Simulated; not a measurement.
# Si3As: one candidate structure

Aim: relax Si3As from this start, A15 type (Pm-3n, No. 223), and see where it ends.

Computed with an electronic-structure code (DFT r2SCAN, scalar-relativistic, plane waves, PAW, unless a step's input says otherwise).

### Step 1. Starting point

The structure is cubic, space group Pm-3n (No. 223). Conventional cell: a = 5.139 Å, b = 5.139 Å, c = 5.139 Å, α = 90.00°, β = 90.00°, γ = 90.00°. Around Si (site symmetry -4m2) lie 2 Si at 2.57 Å and 4 As at 2.87 Å. As (site symmetry m-3) has 12 Si at 2.87 Å as nearest neighbours.

Coordinates:

```cif
data_structure
_symmetry_space_group_name_H-M 'Pm-3n'
_symmetry_Int_Tables_number 223
_cell_length_a 5.1388
_cell_length_b 5.1388
_cell_length_c 5.1388
_cell_angle_alpha 90.000
_cell_angle_beta 90.000
_cell_angle_gamma 90.000
_cell_volume 135.70
loop_
_atom_site_label
_atom_site_type_symbol
_atom_site_symmetry_multiplicity
_atom_site_Wyckoff_symbol
_atom_site_fract_x
_atom_site_fract_y
_atom_site_fract_z
_atom_site_occupancy
Si1 Si 6 c 0.00000 0.50000 0.25000 1
As1 As 2 a 0.00000 0.00000 0.00000 1
```

This is candidate A: A15 type (Pm-3n, No. 223).

### Step 2. Probe: one point at the start (candidate A)

File input.yaml:

```yaml
crystal:
  lattice:
    - [5.1388336507, 0.0, 0.0]
    - [0.0, 5.1388336507, 0.0]
    - [0.0, 0.0, 5.1388336507]
  atoms:
    - { symbol: Si, position: [0.0, 0.5, 0.25] }
    - { symbol: Si, position: [0.0, 0.5, 0.75] }
    - { symbol: Si, position: [0.25, 0.0, 0.5] }
    - { symbol: Si, position: [0.75, 0.0, 0.5] }
    - { symbol: Si, position: [0.5, 0.75, 0.0] }
    - { symbol: Si, position: [0.5, 0.25, 0.0] }
    - { symbol: As, position: [0.0, 0.0, 0.0] }
    - { symbol: As, position: [0.5, 0.5, 0.5] }
basis:
  ecutwfc: 500
kpoints:
  mp_grid: { grid: [4, 4, 4] }
hamiltonian:
  xc: r2scan
scf:
  occupations: { method: gaussian, width: 0.1 }
  lower_state_search: "off"
output:
  forces: true
  stress: true
  eigenvalues: true
```

The run is started by

```sh
dft run input.yaml --threads 1 --pin off --max-ram 2560MiB --backend cpu --events-out ev --progress --plain --runs-dir out
```

The program printed, cut to the lines that bear on the results:

```text
[...]
SCF converged after 7 iterations
Free energy (F): -13556.219731 eV
[...]
E sigma→0 (E₀):  -13556.204313 eV
Entropy (-TS):   -0.030835 eV (-3.854 meV/atom)
Fermi energy:    10.191169 eV
[...]
--- Forces (eV/Å), atoms counted from 1 ---
  atom   1  Si     0.00000000     0.00000000     0.00000000
  atom   2  Si    -0.00000000     0.00000000     0.00000000
  atom   3  Si    -0.00000000     0.00000000     0.00000000
  atom   4  Si     0.00000000    -0.00000000     0.00000000
  atom   5  Si    -0.00000000    -0.00000000     0.00000000
  atom   6  Si     0.00000000     0.00000000    -0.00000000
  atom   7  As     0.00000000    -0.00000000    -0.00000000
  atom   8  As     0.00000000    -0.00000000    -0.00000000
[...]
--- Stress (GPa, compression-positive) ---
       -2.532268      -0.000000      -0.000000
        0.000000      -2.532268       0.000000
       -0.000000       0.000000      -2.532268
  P = ⅓ Tr σ = -2.5323 GPa (-25.323 kbar)
--- Band table (eV; the first three rows and the last of 10) ---
[...]
```

Run time: 7.9 s. Hardware: 1 thread of Intel Xeon 6975P-C (Granite Rapids), shared host; peak memory 0.69 GiB.

From the probe: pressure -2.5 GPa, largest force 0.00 eV/Å, gap on this mesh none (metal). By this gap the next run takes a mesh of 8×8×8.

### Step 3. The relaxation (candidate A)

input.yaml: that of step 2 with these lines changed.

```diff
@@ -17,3 +17,3 @@
 kpoints:
-  mp_grid: { grid: [4, 4, 4] }
+  mp_grid: { grid: [8, 8, 8] }
 hamiltonian:
@@ -22,3 +22,2 @@
   occupations: { method: gaussian, width: 0.1 }
-  lower_state_search: "off"
 output:
@@ -27 +26,6 @@
   eigenvalues: true
+relax:
+  adjacent_minimum: "off"
+  f_tol: 0.01
+  max_steps: 80
+  cell: { stress_tol: 0.05 }
```

The run is started by

```sh
dft run input.yaml --threads 1 --pin off --max-ram 2560MiB --backend cpu --events-out ev --progress --plain --runs-dir out
```

The program printed:

```text
Warning: RAYON_NUM_THREADS=1 ignored (pool sized by the plan → 1); use --threads N
Engine: dft, x86_64-unknown-linux-gnu
Pseudopotentials: kind: paw
Pseudopotential: Si, paw, valence charge 4, recommended cutoff 500 eV (meta_gga), Si.paw
Pseudopotential: As, paw, valence charge 15, recommended cutoff 500 eV (meta_gga), As.paw
Functional definition: r2SCAN
  parameter k0 = 0.174
  parameter k1 = 0.065
  parameter a1 = 4.9479
  exchange = r2scan_x(k0 = k0, k1 = k1, a1 = a1)
  correlation = r2scan_c
Crystal: 8 atoms, lattice volume = 135.704 Å³
Basis set: ecut = 500 eV, 3407 PW (Γ), exchange–correlation on 160×160×160 points (64 copies of the dense FFT grid, shifted against one another)
Bands: 35, of which v1, the nominal top of the filled ones, is band 27 counted from 1 (26 counted from 0)
Symmetry: 48 space group operations
Space group: Pm-3n (ITA 223), of the structure as read, at distance tolerance 5.1e-5 Å
k-points: 35 of 512
Non-local potential: Si, projectors of the file, l = 0: 2, l = 1: 2, l = 2: 2
Non-local potential: As, projectors of the file, l = 0: 2, l = 1: 2, l = 2: 3, l = 3: 1
PAW form: soft (Blöchl's): semilocal exchange-correlation on the pseudo side does not see the compensation charge
PAW frozen core: Si, regenerated for the run's functional (the file was generated under x = pbe(κ = 0.804, μ = 0.2195149727645171), c = pbe(β = 0.06672455060314922))
PAW frozen core: As, regenerated for the run's functional (the file was generated under x = pbe(κ = 0.804, μ = 0.2195149727645171), c = pbe(β = 0.06672455060314922))
PAW one-centre angular grid: Si, 302 points (default); XC on 160 Gauss nodes
PAW one-centre angular grid: As, 590 points (default); XC on 160 Gauss nodes
Initial density: superposition of atomic densities (neutral atoms: chi_scale 0, normalization atom), corrected by the library's trained network
Initial wavefunctions: pseudopotential atomic-orbital guess
Functional: x = r2scan, c = r2scan; τ floored in thin density (d = 2e-4 eV/Å³)
SCF iter   1: F=—  HF=-13556.355591 eV  |F-HF|=—  |Δ(HF+E_count)|=         —  Δρ=5.08e-3  dr2=6.80e-2  dr2_τ=8.90e-3  ethr=1.77e-3  ⟨swp⟩=5.5  Hψ=5309  notcnv=0  defer=1
preconditioner: auto → Kerker (q_TF=auto, 2.340 Å⁻¹)  [metal: Δε(μ)=0.011 eV  Ē_g=8.058 eV  σ=0.100 eV  W_gap=0.06  n_scr=26 (ndim 8)  ℏωp=18.6 eV  f_vac=0.000  D(μ)=4.52/eV (n_scr^D=32)]
SCF iter   2: F=—  HF=-13556.374737 eV  |F-HF|=—  |Δ(HF+E_count)|=   1.91e-2  Δρ=2.96e-3  dr2=1.74e-2  dr2_τ=1.20e-4  ethr=1.26e-4  ⟨swp⟩=2.0  Hψ=2671  notcnv=0  defer=59
SCF iter   3: F=—  HF=-13556.370909 eV  |F-HF|=—  |Δ(HF+E_count)|=   3.83e-3  Δρ=1.27e-3  dr2=2.82e-3  dr2_τ=1.62e-5  ethr=3.21e-5  ⟨swp⟩=2.4  Hψ=2133  notcnv=0  defer=59
SCF iter   4: F=—  HF=-13556.370102 eV  |F-HF|=—  |Δ(HF+E_count)|=   8.06e-4  Δρ=2.98e-4  dr2=1.08e-4  dr2_τ=6.58e-7  ethr=5.22e-6  ⟨swp⟩=2.0  Hψ=1615  notcnv=0  defer=59
SCF iter   5: F=—  HF=-13556.370131 eV  |F-HF|=—  |Δ(HF+E_count)|=   2.89e-5  Δρ=5.25e-5  dr2=3.84e-6  dr2_τ=8.91e-8  ethr=2.00e-7  ⟨swp⟩=2.0  Hψ=1759  notcnv=0  defer=59
SCF iter   6: F=—  HF=-13556.370135 eV  |F-HF|=—  |Δ(HF+E_count)|=   3.95e-6  Δρ=8.80e-6  dr2=7.39e-8  dr2_τ=1.03e-9  ethr=1.85e-10  ⟨swp⟩=7.9  Hψ=6755  notcnv=0
SCF iter   7: F=-13556.370135 eV  HF=-13556.370135 eV  |F-HF|=7.55e-9  |Δ(HF+E_count)|=   9.80e-8  Δρ=2.03e-6  dr2=5.31e-9  dr2_τ=4.95e-11  ethr=1.37e-10  ⟨swp⟩=2.0  Hψ=4083  notcnv=0
SCF 1 converged in 7 iterations: F = -13556.370135 eV  dr2 = 5.31e-9
relax step   1: F+E_penalty+E_count = -13556.37013529 eV  Δ(F+E_penalty+E_count) = +0.000e0 eV  max|allowed force component| = 7.120e-18 eV/Å  Δτ_max = 0.0000 Å  P = -2.759 GPa  Ω = 135.704 Å³  (7 SCF iters, dr2 threshold 1.00e-7 eV, accepted)
Crystal: 8 atoms, lattice volume = 129.412 Å³
Basis set: ecut = 500 eV, 3287 PW (Γ), exchange–correlation on 160×160×160 points (64 copies of the dense FFT grid, shifted against one another)
Initial density: handed on by an earlier stage of this run
Initial wavefunctions: those handed on with the density
iter 1 solved again at ethr=1.36e-5 eV; its pass at ethr=3.10e-3 eV (dr2=7.32e-3 eV) is discarded
SCF iter   1: F=—  HF=-13556.403781 eV  |F-HF|=—  |Δ(HF+E_count)|=         —  Δρ=1.96e-3  dr2=7.55e-3  dr2_τ=5.00e-3  ethr=1.36e-5  ⟨swp⟩=1.3  Hψ=6345  notcnv=0
preconditioner: auto → Kerker (q_TF=auto, 2.358 Å⁻¹)  [metal: Δε(μ)=0.035 eV  Ē_g=8.285 eV  σ=0.100 eV  W_gap=0.19  n_scr=26 (ndim 8)  ℏωp=19.0 eV  f_vac=0.000  D(μ)=4.70/eV (n_scr^D=32)]
SCF iter   2: F=—  HF=-13556.421847 eV  |F-HF|=—  |Δ(HF+E_count)|=   1.81e-2  Δρ=1.12e-3  dr2=2.21e-3  dr2_τ=7.87e-6  ethr=1.36e-5  ⟨swp⟩=2.0  Hψ=1826  notcnv=0
SCF iter   3: F=—  HF=-13556.421399 eV  |F-HF|=—  |Δ(HF+E_count)|=   4.48e-4  Δρ=2.42e-4  dr2=8.92e-5  dr2_τ=1.81e-6  ethr=4.09e-6  ⟨swp⟩=2.6  Hψ=1734  notcnv=0
SCF iter   4: F=—  HF=-13556.421444 eV  |F-HF|=—  |Δ(HF+E_count)|=   4.52e-5  Δρ=8.22e-5  dr2=9.14e-6  dr2_τ=4.05e-8  ethr=1.65e-7  ⟨swp⟩=2.0  Hψ=2171  notcnv=0
SCF iter   5: F=—  HF=-13556.421451 eV  |F-HF|=—  |Δ(HF+E_count)|=   6.73e-6  Δρ=4.18e-5  dr2=2.55e-6  dr2_τ=1.77e-8  ethr=1.69e-8  ⟨swp⟩=2.0  Hψ=2174  notcnv=0
SCF iter   6: F=-13556.421452 eV  HF=-13556.421452 eV  |F-HF|=6.30e-7  |Δ(HF+E_count)|=   6.34e-7  Δρ=2.25e-5  dr2=6.84e-7  dr2_τ=3.40e-9  ethr=1.48e-9  ⟨swp⟩=5.9  Hψ=4958  notcnv=0
SCF 2 converged in 6 iterations: F = -13556.421452 eV  dr2 = 6.84e-7
relax step   2: F+E_penalty+E_count = -13556.42145220 eV  Δ(F+E_penalty+E_count) = -5.132e-2 eV  max|allowed force component| = 1.941e-17 eV/Å  Δτ_max = 0.0000 Å  P = +0.289 GPa  Ω = 129.412 Å³  energy of the carried Pulay correction = +4.980e-4 eV  (6 SCF iters, dr2 threshold 8.00e-7 eV, accepted)
Crystal: 8 atoms, lattice volume = 129.984 Å³
iter 1 solved again at ethr=1.17e-7 eV; its pass at ethr=3.10e-3 eV (dr2=6.32e-5 eV) is discarded
SCF iter   1: F=—  HF=-13556.421627 eV  |F-HF|=—  |Δ(HF+E_count)|=         —  Δρ=1.88e-4  dr2=6.71e-5  dr2_τ=4.61e-5  ethr=1.17e-7  ⟨swp⟩=2.1  Hψ=5982  notcnv=0
preconditioner: auto → Kerker (q_TF=auto, 2.357 Å⁻¹)  [metal: Δε(μ)=0.006 eV  Ē_g=8.248 eV  σ=0.100 eV  W_gap=0.03  n_scr=26 (ndim 8)  ℏωp=19.0 eV  f_vac=0.000  D(μ)=4.73/eV (n_scr^D=32)]
SCF iter   2: F=—  HF=-13556.421889 eV  |F-HF|=—  |Δ(HF+E_count)|=   2.62e-4  Δρ=1.06e-4  dr2=1.96e-5  dr2_τ=7.28e-8  ethr=1.17e-7  ⟨swp⟩=2.0  Hψ=1830  notcnv=0
SCF iter   3: F=—  HF=-13556.421885 eV  |F-HF|=—  |Δ(HF+E_count)|=   4.08e-6  Δρ=2.22e-5  dr2=7.55e-7  dr2_τ=1.74e-8  ethr=3.63e-8  ⟨swp⟩=2.4  Hψ=1716  notcnv=0
SCF iter   4: F=-13556.421885 eV  HF=-13556.421885 eV  |F-HF|=3.05e-8  |Δ(HF+E_count)|=   2.09e-7  Δρ=7.10e-6  dr2=6.82e-8  dr2_τ=2.91e-10  ethr=3.87e-10  ⟨swp⟩=5.3  Hψ=4921  notcnv=0
SCF 3 converged in 4 iterations: F = -13556.421885 eV  dr2 = 6.82e-8
relax step   3: F+E_penalty+E_count = -13556.42188507 eV  Δ(F+E_penalty+E_count) = -4.329e-4 eV  max|allowed force component| = 1.335e-17 eV/Å  Δτ_max = 0.0000 Å  P = -0.020 GPa  Ω = 129.984 Å³  energy of the carried Pulay correction = +4.517e-4 eV  (4 SCF iters, dr2 threshold 2.09e-7 eV, accepted)
Initial wavefunctions: pseudopotential atomic-orbital guess (no wavefunctions were taken with the density)
iter 1 solved again at ethr=4.06e-8 eV; its pass at ethr=3.10e-3 eV (dr2=2.19e-5 eV) is discarded
SCF iter   1: F=—  HF=-13556.421441 eV  |F-HF|=—  |Δ(HF+E_count)|=         —  Δρ=1.97e-5  dr2=1.12e-7  dr2_τ=1.27e-7  ethr=4.06e-8  ⟨swp⟩=3.1  Hψ=8319  notcnv=0
preconditioner: auto → Kerker (q_TF=auto, 2.357 Å⁻¹)  [metal: Δε(μ)=0.007 eV  Ē_g=8.249 eV  σ=0.100 eV  W_gap=0.04  n_scr=26 (ndim 8)  ℏωp=19.0 eV  f_vac=0.000  D(μ)=4.73/eV (n_scr^D=32)]
SCF iter   2: F=—  HF=-13556.421441 eV  |F-HF|=—  |Δ(HF+E_count)|=   1.45e-7  Δρ=1.11e-5  dr2=4.61e-8  dr2_τ=3.40e-9  ethr=2.07e-10  ⟨swp⟩=2.0  Hψ=2128  notcnv=0
SCF iter   3: F=—  HF=-13556.421441 eV  |F-HF|=—  |Δ(HF+E_count)|=   2.30e-7  Δρ=1.38e-6  dr2=2.27e-9  dr2_τ=4.10e-11  ethr=8.53e-11  ⟨swp⟩=2.0  Hψ=1830  notcnv=0
SCF iter   4: F=—  HF=-13556.421441 eV  |F-HF|=—  |Δ(HF+E_count)|=   1.60e-9  Δρ=4.33e-7  dr2=1.47e-10  dr2_τ=4.41e-12  ethr=4.20e-12  ⟨swp⟩=2.0  Hψ=2191  notcnv=0
SCF iter   5: F=-13556.421441 eV  HF=-13556.421441 eV  |F-HF|=1.46e-11  |Δ(HF+E_count)|=  2.75e-10  Δρ=1.55e-7  dr2=3.06e-11  dr2_τ=9.14e-13  ethr=1.00e-12  ⟨swp⟩=5.0  Hψ=4483  notcnv=0
SCF 4 converged in 5 iterations: F = -13556.421441 eV  dr2 = 3.06e-11
relax step   4: F+E_penalty+E_count = -13556.42144142 eV  Δ(F+E_penalty+E_count) = +4.437e-4 eV  max|allowed force component| = 8.818e-18 eV/Å  Δτ_max = 0.0000 Å  P = -0.020 GPa  Ω = 129.984 Å³  stress off target by 2.01e-2 GPa  SCF on the basis re-selected at this cell (its energy is not comparable with the rows above)  (5 SCF iters)
basis re-selected at this cell: Δ(F+E_penalty+E_count) = +4.437e-4 eV, ΔP = -0.000 GPa vs the last step (what re-selecting the basis moved, of the pressure what is left beyond the Pulay correction that the steps carried, after the strain that the cell walked since its last selection, with what the two solves' SCF thresholds leave and, on support functions, any second-order correction that the steps lacked; it is no measure of the basis error at this ecutwfc). This SCF's stress stands 2.01e-2 GPa from its target on what of the cell is left free (relax.cell.stress_tol is 5.00e-2 GPa) and its largest allowed force component is 8.82e-18 eV/Å (relax.f_tol is 1.00e-2 eV/Å): within both
SCF converged after 5 iterations
Free energy (F): -13556.421441 eV
Harris-Foulkes:  -13556.421441 eV  (|F-HF|=1.46e-11)
Internal energy: -13556.397768 eV  (E = F + TS)
E sigma→0 (E₀):  -13556.409605 eV
Entropy (-TS):   -0.023674 eV (-2.959 meV/atom)
Fermi energy:    10.821830 eV
--- Per-component energies (eV) ---
  E_band       = -366.005015
  E_kinetic    = 442.849216
  E_local      = -3996.245351  (includes V_loc(G=0)·N_el)
  E_nonlocal   = -1192.096583
  E_hartree    = 2198.617219
  E_xc         = -457.983771
  E_vxc        = -473.275879  (∫ρ·V_xc dr)
  E_paw        = -6806.343646  (= ΣΔE_a)
  E_vpaw       = 431.988503  (= ΣTr[D̂ρ^β])
  E_aug_tail   = 0.000018  (compensation charges beyond the density's cutoff)
  E_vtau       = 23.540957  (kinetic-family band-sum trace: ∫τ·v_τ [+ j·A + Jᵃ·Aᵃ] dr)
  E_ewald      = -3741.821456
  E_core_change = -3.373413  (= ΣΔE_core)
  E_smearing   = -0.023674  (= −TS)
  E_closure    = -0.000000  (closes the sum)
  Σ components = -13556.421441   (vs F -13556.421441, Δ=0.00e0)
--- Forces (eV/Å), atoms counted from 1 ---
  atom   1  Si    -0.00000000    -0.00000000    -0.00000000
  atom   2  Si     0.00000000     0.00000000     0.00000000
  atom   3  Si     0.00000000     0.00000000    -0.00000000
  atom   4  Si    -0.00000000    -0.00000000     0.00000000
  atom   5  Si     0.00000000    -0.00000000     0.00000000
  atom   6  Si    -0.00000000     0.00000000    -0.00000000
  atom   7  As    -0.00000000     0.00000000    -0.00000000
  atom   8  As     0.00000000     0.00000000    -0.00000000
  max |Σ_I F_I| component: 3.47e-18 eV/Å
--- Stress (GPa, compression-positive) ---
       -0.020075       0.000000       0.000000
        0.000000      -0.020075      -0.000000
        0.000000      -0.000000      -0.020075
  P = ⅓ Tr σ = -0.0201 GPa (-0.201 kbar)
--- Band table (eV; the first three rows and the last of 35) ---
  k-point 0: bands = ["-26.2876", "-26.2876", "-26.2871", "-26.2871", "-26.2847", "-26.2847", "-26.2847", "-26.2840", "-26.2840", "-26.2840", "-4.6627", "-1.3954", "1.7654", "1.7654", "2.5737", "2.5737", "2.5737", "3.9996", "6.8116", "6.8116", "6.9297", "6.9297", "6.9297", "8.3920", "8.3920", "8.3920", "9.5064", "9.5064", "9.5064", "10.3242", "12.9947", "12.9947", "12.9947", "13.9465", "13.9465"]
  k-point 1: bands = ["-26.2876", "-26.2875", "-26.2871", "-26.2871", "-26.2847", "-26.2847", "-26.2847", "-26.2841", "-26.2841", "-26.2841", "-4.5743", "-1.5155", "1.0937", "1.8551", "2.6647", "2.6647", "3.6151", "3.6318", "6.0958", "6.3643", "6.5803", "6.5803", "8.0041", "8.0847", "8.0847", "9.2065", "9.5939", "9.9158", "10.3894", "10.3894", "12.1536", "12.1536", "13.4435", "13.5805", "14.9025"]
  k-point 2: bands = ["-26.2875", "-26.2875", "-26.2872", "-26.2871", "-26.2846", "-26.2846", "-26.2846", "-26.2841", "-26.2841", "-26.2841", "-4.3113", "-1.9468", "0.6941", "2.1190", "2.8465", "2.9361", "2.9361", "4.7647", "5.5151", "5.7233", "5.7233", "6.4086", "8.1431", "8.1431", "8.8833", "9.5170", "9.8556", "10.8846", "10.9526", "10.9526", "12.0439", "12.0439", "12.5329", "13.7318", "14.6238"]
  k-point 34: bands = ["-26.2872", "-26.2872", "-26.2872", "-26.2872", "-26.2844", "-26.2844", "-26.2844", "-26.2844", "-26.2844", "-26.2844", "-1.9284", "-1.9284", "0.6521", "0.6521", "0.6521", "0.6521", "0.6521", "0.6521", "10.8581", "10.8581", "10.9563", "10.9563", "10.9563", "10.9563", "10.9563", "10.9563", "12.1461", "12.1461", "12.1461", "12.1461", "12.1461", "12.1461", "12.4106", "12.4106", "12.4106"]
--- Relaxed structure (3 steps of the walk, 3 accepted, 1 SCFs on fresh bases) ---
  F+E_penalty+E_count = -13556.42144142 eV   max|allowed force component| = 8.818e-18 eV/Å   (the final SCF, on the basis selected at the relaxed cell)
  cell:  # Å, volume = 129.9843 Å³
    - [5.065593339107957, 7.703719777548943e-34, -7.703719777548943e-34]
    - [7.703719777548943e-34, 5.065593339107957, 0.0]
    - [0.0, 0.0, 5.065593339107957]
  atoms:
    - { symbol: Si, position: [-1.86535802695223e-35, 0.49999999999999994, 0.24999999999999997] }
    - { symbol: Si, position: [-1.86535802695223e-35, 0.49999999999999994, 0.7499999999999999] }
    - { symbol: Si, position: [0.24999999999999997, -7.556590986881697e-35, 0.49999999999999994] }
    - { symbol: Si, position: [0.7499999999999999, 6.185327139730415e-35, 0.49999999999999994] }
    - { symbol: Si, position: [0.49999999999999994, 0.7499999999999999, -2.8059669470177442e-36] }
    - { symbol: Si, position: [0.49999999999999994, 0.24999999999999997, 9.686685895356906e-36] }
    - { symbol: As, position: [1.2911107913169035e-34, -1.505706263482304e-34, -1.5103422088730292e-35] }
    - { symbol: As, position: [0.49999999999999994, 0.49999999999999994, 0.49999999999999994] }
```

It took 68 s on 1 thread of Intel Xeon 6975P-C (Granite Rapids), shared host; peak memory 0.78 GiB.

Step by step:

```csv
step,E - E(step 1) (eV/cell),largest force component (eV/Å),pressure (GPa),volume (Å³)
1,0.0000,0.0000,-2.76,135.70
2,-0.0513,0.0000,0.29,129.41
3,-0.0518,0.0000,-0.02,129.98
4,-0.0513,0.0000,-0.02,129.98
```

Step 1 is the start. Step 4 repeats the geometry before it on a plane-wave basis chosen anew for that cell, so its energy need not be comparable with the rows above.

|  | before | after | change |
| --- | --- | --- | --- |
| a (Å) | 5.139 | 5.066 | -1.4 % |
| b (Å) | 5.139 | 5.066 | -1.4 % |
| c (Å) | 5.139 | 5.066 | -1.4 % |
| volume (Å³/atom) | 16.96 | 16.25 | -4.2 % |
| shortest distance (Å) | 2.569 | 2.533 | -1.4 % |
| space group (0.01 Å) | Pm-3n | Pm-3n | same |

The run keeps the 48 symmetry operations of the start, so it could not have lowered the symmetry.

### Step 4. Reference for the rattle test (candidate A)

File input.yaml:

```yaml
crystal:
  lattice:
    - [5.0655933391, 0.0, 0.0]
    - [0.0, 5.0655933391, 0.0]
    - [0.0, 0.0, 5.0655933391]
  atoms:
    - { symbol: Si, position: [1.0, 0.5, 0.25] }
    - { symbol: Si, position: [1.0, 0.5, 0.75] }
    - { symbol: Si, position: [0.25, 0.0, 0.5] }
    - { symbol: Si, position: [0.75, 0.0, 0.5] }
    - { symbol: Si, position: [0.5, 0.75, 1.0] }
    - { symbol: Si, position: [0.5, 0.25, 0.0] }
    - { symbol: As, position: [0.0, 1.0, 0.0] }
    - { symbol: As, position: [0.5, 0.5, 0.5] }
basis:
  ecutwfc: 500
kpoints:
  mp_grid: { grid: [6, 6, 6] }
hamiltonian:
  xc: r2scan
scf:
  occupations: { method: gaussian, width: 0.1 }
output:
  forces: true
  stress: true
  eigenvalues: true
```

The run is started by

```sh
dft run input.yaml --threads 1 --pin off --max-ram 2560MiB --backend cpu --events-out ev --progress --plain --runs-dir out
```

The program printed, cut to the lines that bear on the results:

```text
Warning: RAYON_NUM_THREADS=1 ignored (pool sized by the plan → 1); use --threads N
[...]
[... 4 set-up lines as earlier in the session ...]
[...]
Crystal: 8 atoms, lattice volume = 129.984 Å³
Basis set: ecut = 500 eV, 3287 PW (Γ), exchange–correlation on 160×160×160 points (64 copies of the dense FFT grid, shifted against one another)
Bands: 35, of which v1, the nominal top of the filled ones, is band 27 counted from 1 (26 counted from 0)
[... 2 set-up lines as earlier in the session ...]
k-points: 20 of 216
[...]
SCF converged after 6 iterations
Free energy (F): -13556.434151 eV
[...]
E sigma→0 (E₀):  -13556.425338 eV
Entropy (-TS):   -0.017625 eV (-2.203 meV/atom)
Fermi energy:    10.743990 eV
[...]
--- Forces (eV/Å), atoms counted from 1 ---
  atom   1  Si     0.00000000     0.00000000     0.00000000
  atom   2  Si    -0.00000000    -0.00000000     0.00000000
  atom   3  Si     0.00000000     0.00000000     0.00000000
  atom   4  Si     0.00000000    -0.00000000     0.00000000
  atom   5  Si    -0.00000000    -0.00000000     0.00000000
  atom   6  Si     0.00000000     0.00000000    -0.00000000
  atom   7  As     0.00000000    -0.00000000     0.00000000
  atom   8  As     0.00000000     0.00000000    -0.00000000
[...]
--- Stress (GPa, compression-positive) ---
        0.259258       0.000000       0.000000
       -0.000000       0.259258       0.000000
        0.000000       0.000000       0.259258
  P = ⅓ Tr σ = 0.2593 GPa (2.593 kbar)
--- Band table (eV; the first three rows and the last of 20) ---
[...]
```

It took 11 s on 1 thread of Intel Xeon 6975P-C (Granite Rapids), shared host; peak memory 0.7 GiB.

[end of part 1 of 2]
